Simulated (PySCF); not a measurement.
# C6H9N: runs on many settings

Aim: see how C6H9N (`C=C/C=C\C=N\C`) answers to the choice of functional, basis, grid and SCF options.

Computed with PySCF 2.14.0, with density-fitted response routines of our own, on a single molecule, in the gas phase or a continuum. Atoms count from 0, in the outputs and in this text.

### Step 1. The starting structure

16 atoms, charge 0, multiplicity 1; geometry from: GFN2-xTB.

Bonds of the start (Å): C0–C1 1.33, C1–C2 1.44, C2–C3 1.35, C3–C4 1.44, C4–N5 1.27, N5–C6 1.42, C0–H7 1.08, C0–H8 1.08, C1–H9 1.08, C2–H10 1.08, C3–H11 1.08, C4–H12 1.10, C6–H13 1.09, C6–H14 1.09, C6–H15 1.10.

### Step 2. Shielding tensors: PBE0/pcSseg-1

The job: settings as JSON, then the geometry in Å.

```
{"job": {"kind": "nmr", "xc": "PBE0", "basis": "pcSseg-1"}, "charge": 0, "multiplicity": 1}
C      2.838001     0.481905    -0.896030
C      1.618758     0.210110    -0.432877
C      1.384253    -0.761315     0.601718
C      0.187695    -1.089689     1.124082
C     -1.108113    -0.554638     0.778157
N     -1.310918     0.333450    -0.100307
C     -2.634531     0.791189    -0.360216
H      3.714424    -0.017820    -0.513051
H      3.005702     1.210123    -1.670825
H      0.742849     0.710648    -0.816786
H      2.263299    -1.267688     0.985153
H      0.160225    -1.842421     1.901967
H     -1.946004    -0.985572     1.352682
H     -2.857578     0.615944    -1.414584
H     -2.663244     1.869676    -0.192437
H     -3.402418     0.305042     0.259969
```

With the program's defaults for keys left out, this is: GIAO PBE0/pcSseg-1 NMR shielding, non-relativistic, gas phase.

Started as:

```sh
$ OMP_NUM_THREADS=1 python probes_run.py task.json out
```

The driver reads the jobs from task.json and runs them one after another.

Standard output:

```text
coarse grid: 13160 points
cycle   1  E = -288.2759326954  dE =  8.818e-01  |g| = 3.800e-01  |ddm| = 3.627e+00
cycle   2  E = -288.2582193148  dE =  1.771e-02  |g| = 4.880e-01  |ddm| = 9.617e-01
cycle   3  E = -288.3124969254  dE = -5.428e-02  |g| = 1.346e-01  |ddm| = 5.777e-01
cycle   4  E = -288.3163975814  dE = -3.901e-03  |g| = 2.917e-02  |ddm| = 1.176e-01
cycle   5  E = -288.3165834930  dE = -1.859e-04  |g| = 8.895e-03  |ddm| = 3.242e-02
cycle   6  E = -288.3166010925  dE = -1.760e-05  |g| = 3.447e-03  |ddm| = 9.586e-03
cycle   7  E = -288.3166041131  dE = -3.021e-06  |g| = 3.523e-04  |ddm| = 2.985e-03
final grid: 126592 points
cycle   8  E = -288.3568436040  dE = -3.234e-05  |g| = 7.121e-03  |ddm| = 3.597e-02
cycle   9  E = -288.3568433198  dE =  2.842e-07  |g| = 7.325e-03  |ddm| = 1.404e-02
cycle  10  E = -288.3568566762  dE = -1.336e-05  |g| = 1.596e-03  |ddm| = 7.661e-03
cycle  11  E = -288.3568572572  dE = -5.809e-07  |g| = 1.982e-04  |ddm| = 1.421e-03
cycle  12  E = -288.3568572637  dE = -6.523e-09  |g| = 7.831e-05  |ddm| = 1.747e-04
cycle  13  E = -288.3568572651  dE = -1.353e-09  |g| = 2.988e-05  |ddm| = 8.441e-05
cycle  14  E = -288.3568572653  dE = -2.249e-10  |g| = 4.253e-06  |ddm| = 2.653e-05
converged SCF energy = -288.3568572653

GIAO shielding tensors (ppm)
atom      isotropic    diamagn.    paramagn.     s11        s22        s33       span
  0 C       53.574     253.248    -199.674    -57.681     60.070    158.334    216.015
  1 C       40.413     255.457    -215.045    -75.701     26.178    170.761    246.463
  2 C       38.752     254.676    -215.924    -64.629     38.996    141.887    206.516
  3 C       58.906     254.956    -196.050    -39.919     65.553    151.083    191.002
  4 C       23.553     254.480    -230.928    -74.664     43.581    101.742    176.406
  5 N     -121.302     331.673    -452.976   -530.623    -93.675    260.391    791.014
  6 C      134.088     245.110    -111.022    107.283    118.736    176.245     68.963
  7 H       26.002      30.088      -4.086     22.700     25.899     29.406      6.705
  8 H       25.946      30.071      -4.126     23.585     25.081     29.170      5.585
  9 H       22.411      33.283     -10.871     16.929     21.265     29.040     12.111
 10 H       25.176      31.671      -6.495     23.063     23.768     28.696      5.632
 11 H       25.805      31.158      -5.353     24.134     24.694     28.588      4.454
 12 H       23.639      30.808      -7.169     22.304     22.942     25.671      3.367
 13 H       27.500      28.544      -1.044     24.579     26.591     31.329      6.750
 14 H       27.497      28.497      -1.000     24.573     26.594     31.323      6.751
 15 H       28.629      28.028       0.601     26.839     26.897     32.152      5.313
```

It took 17 s on 1 thread of AMD EPYC 7R13, shared host; peak memory 0.77 GiB.

The references, computed at this level on geometries of the same kind, shield at (ppm): 1H TMS 31.72, 13C TMS 186.9, 15N NH3 267.7. Their shielding less the atom's gives the shift. The references are single molecules in the gas phase, so shifts against H2O, NH3, PH3, H3PO4 or CFCl3 are not on the usual liquid scales and can be off by tens of ppm. Atoms listed in one row are averaged.

```
        atoms                              environment  σ (ppm)  δ (ppm)  δ scaled to CDCl3
           C4                               C=N carbon     23.6    163.4              157.5
           C2                                alkene CH     38.8    148.2              142.7
           C1                                alkene CH     40.4    146.5              141.1
           C0                     terminal =CH2 carbon     53.6    133.4              128.2
           C3                                alkene CH     58.9    128.0              123.0
           C6                methyl carbon bonded to N    134.1     52.8               49.7
           H9                 hydrogen on an alkene CH    22.41     9.31               8.88
          H12                 hydrogen on a C=N carbon    23.64     8.08               7.72
          H10                 hydrogen on an alkene CH    25.18     6.54               6.27
          H11                 hydrogen on an alkene CH    25.81     5.91               5.68
           H8       hydrogen on a terminal =CH2 carbon    25.95     5.77               5.55
           H7       hydrogen on a terminal =CH2 carbon    26.00     5.72               5.49
H13, H14, H15  hydrogen on a methyl carbon bonded to N    27.88     3.84               3.73
           N5                           imine nitrogen   -121.3    389.0                  –
```

The scaled column applies a straight-line fit of computed shieldings to shifts measured in CDCl3 (root-mean-square error 0.16 ppm for H, 1.9 ppm for C).

Charges from the same density, by scheme (e):

```
atoms  Mulliken    IAO  Hirshfeld  ESP fit
   C0     -0.13  -0.29      -0.08    -0.47
   C1     -0.15  -0.14      -0.05     0.03
   C2     -0.11  -0.11      -0.03    -0.05
   C3     -0.15  -0.18      -0.06    -0.47
   C4      0.14   0.01       0.03     0.35
   N5     -0.47  -0.27      -0.12    -0.22
   C6     -0.09  -0.30      -0.07    -0.35
```

Mayer bond orders: C0–C1 1.87, C1–C2 1.12, C2–C3 1.78, C3–C4 1.13, C4–N5 1.82, N5–C6 1.01.

### Step 3. Excited states and response: PBE0/def2-SVPD

The job, as its differences from that of step 2:

```diff
@@ -1,2 +1,2 @@
-{"job": {"kind": "nmr", "xc": "PBE0", "basis": "pcSseg-1"}, "charge": 0, "multiplicity": 1}
+{"job": {"kind": "uv", "xc": "PBE0", "basis": "def2-SVPD", "nstates": 6, "ntriplets": 2}, "charge": 0, "multiplicity": 1}
 C      2.838001     0.481905    -0.896030
```

Method: TDDFT PBE0/def2-SVPD, vertical, gas phase, core orbitals frozen in the response.

Standard output:

```text
coarse grid: 13160 points
cycle   1  E = -288.1191477391  dE =  8.172e-01  |g| = 3.641e-01  |ddm| = 7.766e+00
cycle   2  E = -288.0995144804  dE =  1.963e-02  |g| = 4.802e-01  |ddm| = 1.736e+00
cycle   3  E = -288.1539248282  dE = -5.441e-02  |g| = 1.270e-01  |ddm| = 8.875e-01
cycle   4  E = -288.1574836128  dE = -3.559e-03  |g| = 2.984e-02  |ddm| = 2.122e-01
cycle   5  E = -288.1576866890  dE = -2.031e-04  |g| = 9.185e-03  |ddm| = 6.820e-02
cycle   6  E = -288.1577066362  dE = -1.995e-05  |g| = 3.262e-03  |ddm| = 2.217e-02
cycle   7  E = -288.1577094057  dE = -2.769e-06  |g| = 3.697e-04  |ddm| = 6.684e-03
final grid: 126592 points
cycle   8  E = -288.1973257825  dE = -3.481e-05  |g| = 6.810e-03  |ddm| = 2.054e-01
cycle   9  E = -288.1973248143  dE =  9.683e-07  |g| = 7.203e-03  |ddm| = 3.360e-02
cycle  10  E = -288.1973382136  dE = -1.340e-05  |g| = 1.646e-03  |ddm| = 1.435e-02
cycle  11  E = -288.1973388500  dE = -6.364e-07  |g| = 1.844e-04  |ddm| = 2.435e-03
cycle  12  E = -288.1973388559  dE = -5.842e-09  |g| = 8.162e-05  |ddm| = 6.645e-04
cycle  13  E = -288.1973388574  dE = -1.492e-09  |g| = 3.245e-05  |ddm| = 2.031e-04
cycle  14  E = -288.1973388576  dE = -2.750e-10  |g| = 5.130e-06  |ddm| = 7.448e-05
converged SCF energy = -288.1973388576

Static polarisability (au): isotropic 93.185, principal 52.915 87.919 138.720

Singlet excitations
state   eV       nm        f      main configurations
  1   3.7759    328.4   0.00021   H-1->L 0.98
  2   4.4866    276.3   0.52495   H->L 0.98
  3   5.8632    211.5   0.01643   H-2->L 0.71, H->L+1 0.28
  4   6.3007    196.8   0.00068   H-3->L 0.55, H-1->L+1 0.42
  5   6.4370    192.6   0.00172   H->L+2 0.88, H->L+3 0.10
  6   6.5727    188.6   0.00148   H-1->L+1 0.53, H-3->L 0.43

Triplet excitations (Tamm-Dancoff, eV): 2.4236 3.2362
```

Run time: 20 s. Hardware: 1 thread of AMD EPYC 7R13, shared host; peak memory 0.89 GiB.

The orbitals next to the gap, with their largest atomic shares:

```
orbital     eV                      atoms
 HOMO−3  -9.75  C1 20 %, C2 17 %, C0 11 %
 HOMO−2  -8.59  C1 22 %, N5 16 %, C0 16 %
 HOMO−1  -7.11  N5 55 %, C4 11 %, C6 10 %
   HOMO  -6.57  C3 21 %, C0 19 %, C2 17 %
   LUMO  -1.80  C0 17 %, C2 16 %, C3 16 %
 LUMO+1   0.80  C1 23 %, C0 18 %, C4 14 %
 LUMO+2   0.94  C6 21 %, C4 13 %, C3 11 %
```

With each of the 6 states as a Gaussian band of 0.4 eV half-width at 1/e, the curve within the window shown has maxima at 276 nm (ε 21,000), 210 nm (ε 690) L/(mol cm). Beyond the last state computed it falls off for lack of states. The curve at chosen wavelengths:

```
 nm  ε (L/mol/cm)
180            60
188           165
197           346
205           605
213           668
222           410
230           299
239          1098
247          3806
255          9123
264         16444
272         20703
280         20703
289         16454
297         11315
305          6810
314          3371
322          1639
330           741
339           284
347           117
356            42
364            17
372             7
381             3
389             1
```

Ground-state properties from the same run:

```
           property  computed
  dipole moment (D)      0.80
polarisability (Å³)     13.81
 HOMO–LUMO gap (eV)      4.77
      −ε(HOMO) (eV)      6.57
```

### Step 4. J couplings: X3LYP/6-31G*

The job, as its differences from that of step 3:

```diff
@@ -1,2 +1,2 @@
-{"job": {"kind": "uv", "xc": "PBE0", "basis": "def2-SVPD", "nstates": 6, "ntriplets": 2}, "charge": 0, "multiplicity": 1}
+{"job": {"kind": "j", "xc": "X3LYP", "basis": "6-31G*", "scf": {"conv": 1e-08}}, "charge": 0, "multiplicity": 1}
 C      2.838001     0.481905    -0.896030
```

Level: X3LYP/6-31G* indirect spin-spin coupling, non-relativistic, gas phase.

Standard output:

```text
final grid: 126592 points
cycle   1  E = -288.5412482650  dE =  8.561e-01  |g| = 4.366e-01  |ddm| = 3.831e+00
cycle   2  E = -288.5137382505  dE =  2.751e-02  |g| = 5.657e-01  |ddm| = 1.246e+00
cycle   3  E = -288.5892139456  dE = -7.548e-02  |g| = 1.623e-01  |ddm| = 7.986e-01
cycle   4  E = -288.5952892920  dE = -6.075e-03  |g| = 2.702e-02  |ddm| = 1.636e-01
cycle   5  E = -288.5954439141  dE = -1.546e-04  |g| = 1.037e-02  |ddm| = 3.519e-02
cycle   6  E = -288.5954699892  dE = -2.608e-05  |g| = 3.388e-03  |ddm| = 1.280e-02
cycle   7  E = -288.5954729739  dE = -2.985e-06  |g| = 3.353e-04  |ddm| = 3.192e-03
cycle   8  E = -288.5954729990  dE = -2.509e-08  |g| = 1.343e-04  |ddm| = 4.336e-04
cycle   9  E = -288.5954730032  dE = -4.194e-09  |g| = 4.182e-05  |ddm| = 1.454e-04
converged SCF energy = -288.5954730032

Indirect spin-spin couplings (Hz)
  i      j    bonds     total        FC       PSO       DSO        SD
  0 C    1 C    1     86.524    94.517    -8.138     0.144         -
  0 C    2 C    2     -5.087    -5.258     0.211    -0.040         -
  0 C    3 C    3     12.307    11.688     0.705    -0.085         -
  0 C    4 C    4     -3.646    -3.618     0.030    -0.057         -
  0 C    5 N    5     -3.032    -2.213     0.275     0.010    -1.104
  0 C    6 C    6     -0.875    -0.842     0.009    -0.042         -
  0 C    7 H    1    163.894   163.183     0.067     0.644         -
  0 C    8 H    1    168.416   167.740     0.069     0.608         -
  0 C    9 H    2     -1.777    -0.269    -1.000    -0.509         -
  0 C   10 H    3      6.924     7.117    -0.172    -0.021         -
  0 C   11 H    4     -3.010    -3.012     0.335    -0.333         -
  0 C   12 H    5      0.677     0.781     0.194    -0.298         -
  0 C   13 H    7      2.822     2.878     0.058    -0.114         -
  0 C   14 H    7      2.816     2.871     0.058    -0.113         -
  1 C    2 C    1     70.518    73.076    -2.788     0.230         -
  1 C    3 C    2     -4.711    -4.768     0.077    -0.020         -
  1 C    4 C    3      2.924     2.975    -0.066     0.015         -
  1 C    5 N    4     -2.348    -2.919     0.019    -0.030     0.582
  1 C    6 C    5      0.802     0.819     0.010    -0.026         -
  1 C    7 H    2     -5.470    -3.615    -1.357    -0.498         -
  1 C    8 H    2     -3.511    -1.739    -1.268    -0.504         -
  1 C    9 H    1    169.075   168.242    -0.174     1.006         -
  1 C   10 H    2     -0.052     0.641    -0.442    -0.250         -
  1 C   11 H    3      9.602     9.863     0.194    -0.455         -
  1 C   12 H    4     -0.801    -0.631     0.142    -0.312         -
  1 C   13 H    6     -2.131    -2.095     0.011    -0.046         -
  1 C   14 H    6     -2.125    -2.090     0.011    -0.046         -
  1 C   15 H    6      0.678     0.763     0.103    -0.188         -
  2 C    3 C    1     97.749   105.480    -7.934     0.203         -
  2 C    4 C    2     -4.582    -4.838     0.278    -0.021         -
  2 C    5 N    3     -4.817    -2.685    -0.199    -0.003    -1.930
  2 C    6 C    4     -1.764    -1.730     0.028    -0.062         -
  2 C    7 H    3      9.766     9.853    -0.126     0.039         -
  2 C    8 H    3     13.318    13.568     0.226    -0.476         -
  2 C    9 H    2      2.018     2.640    -0.441    -0.181         -
  2 C   10 H    1    157.876   157.019    -0.092     0.949         -
  2 C   11 H    2     -5.632    -4.047    -1.218    -0.368         -
  2 C   12 H    3      6.969     7.155     0.269    -0.456         -
  2 C   13 H    5      4.794     4.884     0.100    -0.190         -
  2 C   14 H    5      4.787     4.876     0.100    -0.190         -
  3 C    4 C    1     85.140    87.263    -2.374     0.252         -
  3 C    5 N    2     -2.810    -3.988    -0.040     0.011     1.207
  3 C    6 C    3      9.507     9.485     0.105    -0.084         -
  3 C    7 H    4     -3.322    -3.357     0.285    -0.250         -
  3 C    8 H    4     -2.327    -2.302     0.301    -0.325         -
  3 C    9 H    3      3.545     3.815    -0.305     0.035         -
  3 C   10 H    2     -4.267    -2.718    -1.195    -0.354         -
  3 C   11 H    1    156.674   155.409     0.328     0.936         -
  3 C   12 H    2      7.902     8.436    -0.367    -0.167         -
  3 C   13 H    4     -5.118    -4.992     0.155    -0.281         -
  3 C   14 H    4     -5.109    -4.984     0.155    -0.281         -
  3 C   15 H    4     -0.618    -0.529     0.137    -0.227         -
  4 C    5 N    1    -17.962   -22.616     6.675    -0.082    -1.938
  4 C    6 C    2     -3.989    -3.547    -0.374    -0.068         -
  4 C    7 H    5      1.346     1.464     0.103    -0.221         -
  4 C    8 H    5      1.496     1.591     0.109    -0.204         -
  4 C    9 H    4     -0.857    -0.711    -0.306     0.161         -
  4 C   10 H    3     10.924    11.113     0.241    -0.429         -
  4 C   11 H    2      1.874     2.453    -0.438    -0.141         -
  4 C   12 H    1    154.687   153.934    -0.338     1.091         -
  4 C   13 H    3     11.223    11.567     0.111    -0.455         -
  4 C   14 H    3     11.237    11.581     0.111    -0.455         -
  4 C   15 H    3      9.500     9.888    -0.456     0.068         -
  5 N    6 C    1     -4.946    -5.481     0.959    -0.081    -0.343
  5 N    7 H    6      0.276     0.125     0.042     0.072     0.037
  5 N    8 H    6      0.662     0.604     0.013     0.018     0.028
  5 N    9 H    5      0.973     1.186     0.154    -0.307    -0.059
  5 N   10 H    4      1.446     1.351    -0.076     0.139     0.032
  5 N   11 H    3     -4.535    -4.934     0.109     0.210     0.080
  5 N   12 H    2      3.878     2.442     1.298     0.203    -0.066
  5 N   13 H    2      1.992     1.838     0.141     0.052    -0.039
  5 N   14 H    2      1.985     1.830     0.142     0.052    -0.039
  5 N   15 H    2      0.212    -0.002     0.134     0.118    -0.038
  6 C    7 H    7      0.393     0.471     0.119    -0.197         -
  6 C    8 H    7      0.407     0.444     0.068    -0.105         -
  6 C    9 H    6     -0.183    -0.253     0.063     0.006         -
  6 C   10 H    5      0.785     0.893     0.196    -0.304         -
  6 C   12 H    3     12.638    12.812    -0.174     0.000         -
  6 C   13 H    1    150.286   148.976     0.586     0.724         -
  6 C   14 H    1    150.329   149.019     0.586     0.724         -
  6 C   15 H    1    139.600   138.248     0.594     0.759         -
  7 H    8 H    2     -1.819    -0.441     2.082    -3.460         -
  7 H    9 H    3     15.885    17.621     1.404    -3.141         -
  7 H   10 H    4     -0.679    -1.163    -0.964     1.448         -
  7 H   11 H    5      1.205     1.523     0.483    -0.802         -
  7 H   12 H    6     -0.700    -0.285     0.580    -0.994         -
  7 H   13 H    8     -1.537    -1.262     0.370    -0.645         -
  7 H   14 H    8     -1.533    -1.259     0.369    -0.643         -
  7 H   15 H    8     -0.245     0.071     0.461    -0.778         -
  8 H    9 H    3     10.556    11.169    -0.068    -0.545         -
  8 H   10 H    4     -2.103    -1.300     0.917    -1.720         -
  8 H   11 H    5      1.508     2.035     0.783    -1.310         -
  8 H   12 H    6     -0.729    -0.309     0.598    -1.018         -
  8 H   13 H    8     -1.441    -1.345     0.113    -0.210         -
  8 H   14 H    8     -1.437    -1.341     0.112    -0.208         -
  8 H   15 H    8     -0.252     0.016     0.403    -0.672         -
  9 H   10 H    3      9.946    11.247     1.554    -2.855         -
  9 H   11 H    4     -2.052    -1.258     0.978    -1.772         -
  9 H   12 H    5     -0.658    -0.126     0.793    -1.325         -
  9 H   13 H    7      0.753     0.560    -0.167     0.361         -
  9 H   14 H    7      0.752     0.559    -0.165     0.358         -
  9 H   15 H    7     -0.461    -0.206     0.592    -0.846         -
 10 H   11 H    3     11.334    11.773    -0.285    -0.154         -
 10 H   12 H    4      0.598     1.232     0.933    -1.568         -
 10 H   13 H    6     -2.466    -2.065     0.597    -0.998         -
 10 H   14 H    6     -2.462    -2.061     0.596    -0.997         -
 10 H   15 H    6     -0.439    -0.025     0.614    -1.028         -
 11 H   12 H    3      4.448     4.449    -0.290     0.288         -
 11 H   13 H    5      0.961     1.450     0.712    -1.200         -
 11 H   14 H    5      0.960     1.448     0.711    -1.200         -
 11 H   15 H    5     -0.375    -0.098     0.419    -0.696         -
 12 H   13 H    4     -3.815    -3.174     0.658    -1.299         -
 12 H   14 H    4     -3.812    -3.171     0.659    -1.300         -
 12 H   15 H    4      0.891     0.240    -1.301     1.953         -
 13 H   14 H    2    -22.402   -21.294     1.383    -2.491         -
 13 H   15 H    2    -12.442   -11.260     1.338    -2.521         -
 14 H   15 H    2    -12.407   -11.223     1.340    -2.524         -
```

It took 12 s on 1 thread of AMD EPYC 7R13, shared host; peak memory 0.7 GiB.

A normal end doesn't make this result sound: the state lies near a triplet instability (lowest triplet Hessian root 0.047 Eh), which can inflate the couplings, so they are set aside. Its HOMO lies at -6.01 eV, against -6.53 eV in step 2 (PBE0/pcSseg-1), a different level, so the two don't compare directly.

[end of part 1 of 2]
